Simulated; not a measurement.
# C₂H₄OSSi: geometry optimisation

Aim: relax C₂H₄OSSi at this level.

The runs use an electronic-structure code; RKS r2SCAN-D4/def2-SVP.

### 1 Starting geometry

SMILES `O=C[SiH]1CS1`, 9 atoms, charge 0, spin multiplicity 1.

Atoms are counted from 1 here; the program's logs count them from 0.

Bond lengths: O1–C2 1.217 Å, C2–Si3 1.927 Å, C2–H6 1.137 Å, Si3–C4 1.873 Å, Si3–S5 2.129 Å, Si3–H7 1.497 Å, C4–S5 1.871 Å, C4–H8 1.105 Å, C4–H9 1.105 Å. Angles: O1–C2–Si3 122.9°, O1–C2–H6 121.7°, Si3–C2–H6 115.4°, C2–Si3–C4 116.1°, C2–Si3–S5 115.2°, C2–Si3–H7 115.2°, C4–Si3–S5 55.3°, C4–Si3–H7 121.0°, S5–Si3–H7 121.0°, Si3–C4–S5 69.3°, Si3–C4–H8 118.5°, Si3–C4–H9 120.1°, S5–C4–H8 114.1°, S5–C4–H9 114.1°, H8–C4–H9 113.2°, Si3–S5–C4 55.4°.

Coordinates:

```xyz
9

O    -0.7387    1.5818    2.2065
C    -0.8058    1.1301    1.0788
Si    0.6459    0.1756    0.2463
C     0.1621   -1.1623   -0.9718
S     0.7597    0.3661   -1.8707
H    -1.7398    1.2514    0.4416
H     1.8842    0.0490    1.0774
H     0.8252   -2.0397   -1.0836
H    -0.9042   -1.3983   -1.1417
```

### 2 Relaxation

Input file input.yaml:

```yaml
crystal:
  periodic: [false, false, false]
  atoms:
    - { symbol: O, position_ang: [-0.738695, 1.581762, 2.206477] }
    - { symbol: C, position_ang: [-0.805844, 1.130092, 1.078837] }
    - { symbol: Si, position_ang: [0.645858, 0.175622, 0.246258] }
    - { symbol: C, position_ang: [0.162148, -1.162318, -0.971767] }
    - { symbol: S, position_ang: [0.759664, 0.366144, -1.870659] }
    - { symbol: H, position_ang: [-1.739773, 1.251431, 0.441568] }
    - { symbol: H, position_ang: [1.884235, 0.048973, 1.077434] }
    - { symbol: H, position_ang: [0.825212, -2.039688, -1.08358] }
    - { symbol: H, position_ang: [-0.904204, -1.398318, -1.141667] }
basis:
  gaussian: { orbitals: def2-SVP }
hamiltonian:
  xc: r2scan
  dispersion: d4
output:
  forces: true
relax:
  f_tol: 0.003
  max_steps: 120
```

Command:

```sh
$ dft run input.yaml --threads 1 --pin off --max-ram 2560MiB --backend cpu --events-out ev --progress --plain --runs-dir out
```

Output:

```text
Warning: RAYON_NUM_THREADS=1 ignored (pool sized by the plan → 1); use --threads N
The last accepted step is kept in <dir> (removed where the run ends without a failure and the disk answers)
Engine: dft, aarch64-unknown-linux-gnu
Functional definition: r2SCAN
  parameter k0 = 0.174
  parameter k1 = 0.065
  parameter a1 = 4.9479
  exchange = r2scan_x(k0 = k0, k1 = k1, a1 = a1)
  correlation = r2scan_c
1092 factors; their error is unknown
mean field evaluation 1: about -22878.9022 eV, gradient 5.4e1 eV
mean field evaluation 2: about -22857.6286 eV, gradient 1.1e2 eV
mean field evaluation 4: about -22885.4535 eV, gradient 1.1e1 eV
mean field evaluation 8: about -22885.7259 eV, gradient 9.0e-2 eV
mean field evaluation 16: about -22885.6516 eV, gradient 1.5e-4 eV
mean field -22885.65160158 eV, -841.0321839064 hartree, gradient 2.2e-5 eV, S^2 0.000000; 0 other end points of the search recorded, 0 dependent functions left out
the calculation of the forces begins
reference -22885.65160997 eV, -841.0321842146 hartree; 27, 27 occupied and 71, 71 virtual orbitals, 1092 factors
relax step   1: F+E_penalty+E_count = -22885.70442613 eV  Δ(F+E_penalty+E_count) = +0.000e0 eV  max|allowed force component| = 6.148e-1 eV/Å  Δτ_max = 0.0000 Å  (31 SCF iters, accepted)
these checks for a lower state are left out or cut short: starts, cluster_reference, orbital_swaps, neighbouring_geometries, increment
1092 factors; their error is unknown
mean field -22885.66222738 eV, -841.0325743974 hartree, gradient 1.1e-5 eV, S^2 0.000000; 0 other end points of the search recorded, 0 dependent functions left out
the calculation of the forces begins
reference -22885.66223575 eV, -841.0325747049 hartree; 27, 27 occupied and 71, 71 virtual orbitals, 1092 factors
relax step   2: F+E_penalty+E_count = -22885.71515748 eV  Δ(F+E_penalty+E_count) = -1.073e-2 eV  max|allowed force component| = 9.302e-2 eV/Å  Δτ_max = 0.0151 Å  (34 SCF iters, accepted)
these checks for a lower state are left out or cut short: starts, cluster_reference, orbital_swaps, neighbouring_geometries, increment
1092 factors; their error is unknown
mean field evaluation 32: about -22885.6618 eV, gradient 1.2e-5 eV
mean field -22885.66181521 eV, -841.0325592503 hartree, gradient 1.2e-5 eV, S^2 0.000000; 0 other end points of the search recorded, 0 dependent functions left out
the calculation of the forces begins
reference -22885.66182357 eV, -841.0325595575 hartree; 27, 27 occupied and 71, 71 virtual orbitals, 1092 factors
relax step   3: F+E_penalty+E_count = -22885.71478677 eV  Δ(F+E_penalty+E_count) = +3.707e-4 eV  max|allowed force component| = 1.364e-1 eV/Å  Δτ_max = 0.0149 Å  (33 SCF iters, rejected (line search))
these checks for a lower state are left out or cut short: starts, cluster_reference, orbital_swaps, neighbouring_geometries, increment
1092 factors; their error is unknown
mean field -22885.66324480 eV, -841.0326117868 hartree, gradient 1.1e-5 eV, S^2 0.000000; 0 other end points of the search recorded, 0 dependent functions left out
the calculation of the forces begins
reference -22885.66325317 eV, -841.0326120942 hartree; 27, 27 occupied and 71, 71 virtual orbitals, 1092 factors
relax step   4: F+E_penalty+E_count = -22885.71620690 eV  Δ(F+E_penalty+E_count) = -1.049e-3 eV  max|allowed force component| = 2.692e-2 eV/Å  Δτ_max = 0.0074 Å  (34 SCF iters, accepted)
these checks for a lower state are left out or cut short: starts, cluster_reference, orbital_swaps, neighbouring_geometries, increment
1092 factors; their error is unknown
mean field -22885.66333405 eV, -841.0326150664 hartree, gradient 2.5e-5 eV, S^2 0.000000; 0 other end points of the search recorded, 0 dependent functions left out
the calculation of the forces begins
reference -22885.66334241 eV, -841.0326153737 hartree; 27, 27 occupied and 71, 71 virtual orbitals, 1092 factors
relax step   5: F+E_penalty+E_count = -22885.71630523 eV  Δ(F+E_penalty+E_count) = -9.833e-5 eV  max|allowed force component| = 6.474e-3 eV/Å  Δτ_max = 0.0026 Å  (26 SCF iters, accepted)
these checks for a lower state are left out or cut short: starts, cluster_reference, orbital_swaps, neighbouring_geometries, increment
1092 factors; their error is unknown
mean field -22885.66335576 eV, -841.0326158645 hartree, gradient 1.1e-5 eV, S^2 0.000000; 0 other end points of the search recorded, 0 dependent functions left out
the calculation of the forces begins
reference -22885.66336413 eV, -841.0326161718 hartree; 27, 27 occupied and 71, 71 virtual orbitals, 1092 factors
relax step   6: F+E_penalty+E_count = -22885.71632259 eV  Δ(F+E_penalty+E_count) = -1.736e-5 eV  max|allowed force component| = 1.647e-2 eV/Å  Δτ_max = 0.0050 Å  (35 SCF iters, accepted)
these checks for a lower state are left out or cut short: starts, cluster_reference, orbital_swaps, neighbouring_geometries, increment
1092 factors; their error is unknown
mean field -22885.66337676 eV, -841.0326166360 hartree, gradient 2.0e-5 eV, S^2 0.000000; 0 other end points of the search recorded, 0 dependent functions left out
the calculation of the forces begins
reference -22885.66338512 eV, -841.0326169433 hartree; 27, 27 occupied and 71, 71 virtual orbitals, 1092 factors
relax step   7: F+E_penalty+E_count = -22885.71634242 eV  Δ(F+E_penalty+E_count) = -1.983e-5 eV  max|allowed force component| = 5.423e-3 eV/Å  Δτ_max = 0.0012 Å  (24 SCF iters, accepted)
these checks for a lower state are left out or cut short: starts, cluster_reference, orbital_swaps, neighbouring_geometries, increment
1092 factors; their error is unknown
mean field -22885.66338496 eV, -841.0326169374 hartree, gradient 9.0e-5 eV, S^2 0.000000; 0 other end points of the search recorded, 0 dependent functions left out
the calculation of the forces begins
reference -22885.66339332 eV, -841.0326172447 hartree; 27, 27 occupied and 71, 71 virtual orbitals, 1092 factors
relax step   8: F+E_penalty+E_count = -22885.71634762 eV  Δ(F+E_penalty+E_count) = -5.204e-6 eV  max|allowed force component| = 2.492e-3 eV/Å  Δτ_max = 0.0008 Å  (23 SCF iters, accepted)
1092 factors; their error is unknown
mean field evaluation 64: about -22885.6634 eV, gradient 9.0e-5 eV
mean field -22885.66338496 eV, -841.0326169374 hartree, gradient 9.0e-5 eV, S^2 0.000000; 1 other end points of the search recorded, 0 dependent functions left out
the calculation of the forces begins
reference -22885.66339332 eV, -841.0326172447 hartree; 27, 27 occupied and 71, 71 virtual orbitals, 1092 factors
Total energy: -22885.71635599 eV, -841.0345635868 hartree
Atom 0 at    -0.724997     1.572213     2.189206 Å, force    -0.000156     0.000549     0.001867 eV/Å
Atom 1 at    -0.800467     1.121386     1.068841 Å, force     0.001042    -0.002327    -0.000736 eV/Å
Atom 2 at     0.643317     0.175986     0.240860 Å, force    -0.001114     0.001695    -0.002069 eV/Å
Atom 3 at     0.160524    -1.158592    -0.959391 Å, force     0.002075    -0.002492     0.000713 eV/Å
Atom 4 at     0.764413     0.363510    -1.860455 Å, force     0.000303     0.000387     0.000469 eV/Å
Atom 5 at    -1.738145     1.241280     0.449984 Å, force    -0.001650     0.002082    -0.000061 eV/Å
Atom 6 at     1.864769     0.055433     1.074764 Å, force     0.000721     0.000110     0.000328 eV/Å
Atom 7 at     0.817205    -2.030351    -1.080010 Å, force     0.000134    -0.000586    -0.000102 eV/Å
Atom 8 at    -0.898018    -1.387165    -1.140897 Å, force    -0.001356     0.000584    -0.000409 eV/Å
Dipole moment:    -0.044101    -0.362089    -0.089449 e Å
```

Wall time 62 s (1 thread of Arm Neoverse V1, shared host); peak memory 0.17 GiB.

The steps of the relaxation:

| step | energy from step 1 (eV) | largest force component (eV/Å) |
| --- | --- | --- |
| 1 | 0.0000 | 0.6148 |
| 2 | -0.0107 | 0.0930 |
| 3 | -0.0104 | 0.1364 |
| 4 | -0.0118 | 0.0269 |
| 5 | -0.0119 | 0.0065 |
| 6 | -0.0119 | 0.0165 |
| 7 | -0.0119 | 0.0054 |
| 8 | -0.0119 | 0.0025 |

Bond lengths before and after, largest changes first:

| bond | before (Å) | after (Å) | change (Å) |
| --- | --- | --- | --- |
| Si3–S5 | 2.129 | 2.113 | -0.015 |
| Si3–C4 | 1.873 | 1.859 | -0.014 |
| Si3–H7 | 1.497 | 1.484 | -0.013 |
| C2–Si3 | 1.927 | 1.914 | -0.012 |
| C4–H8 | 1.105 | 1.098 | -0.007 |
| C2–H6 | 1.137 | 1.130 | -0.007 |
| C4–H9 | 1.105 | 1.098 | -0.007 |
| O1–C2 | 1.217 | 1.210 | -0.007 |

### 3 Results

```
             quantity      value
        energy gained  0.0119 eV
root mean square move    0.015 Å
        dipole moment     1.80 D
```

**Reading.** Bond lengths: O1–C2 1.210 Å, C2–Si3 1.914 Å, C2–H6 1.130 Å, Si3–C4 1.859 Å, Si3–S5 2.113 Å, Si3–H7 1.484 Å, C4–S5 1.869 Å, C4–H8 1.098 Å, C4–H9 1.098 Å. Angles: O1–C2–Si3 122.5°, O1–C2–H6 121.3°, Si3–C2–H6 116.2°, C2–Si3–C4 116.0°, C2–Si3–S5 115.4°, C2–Si3–H7 114.7°, C4–Si3–S5 55.7°, C4–Si3–H7 121.2°, S5–Si3–H7 121.3°, Si3–C4–S5 69.1°, Si3–C4–H8 119.1°, Si3–C4–H9 120.4°, S5–C4–H8 113.6°, S5–C4–H9 113.7°, H8–C4–H9 113.1°, Si3–S5–C4 55.2°. No frequencies were computed here.
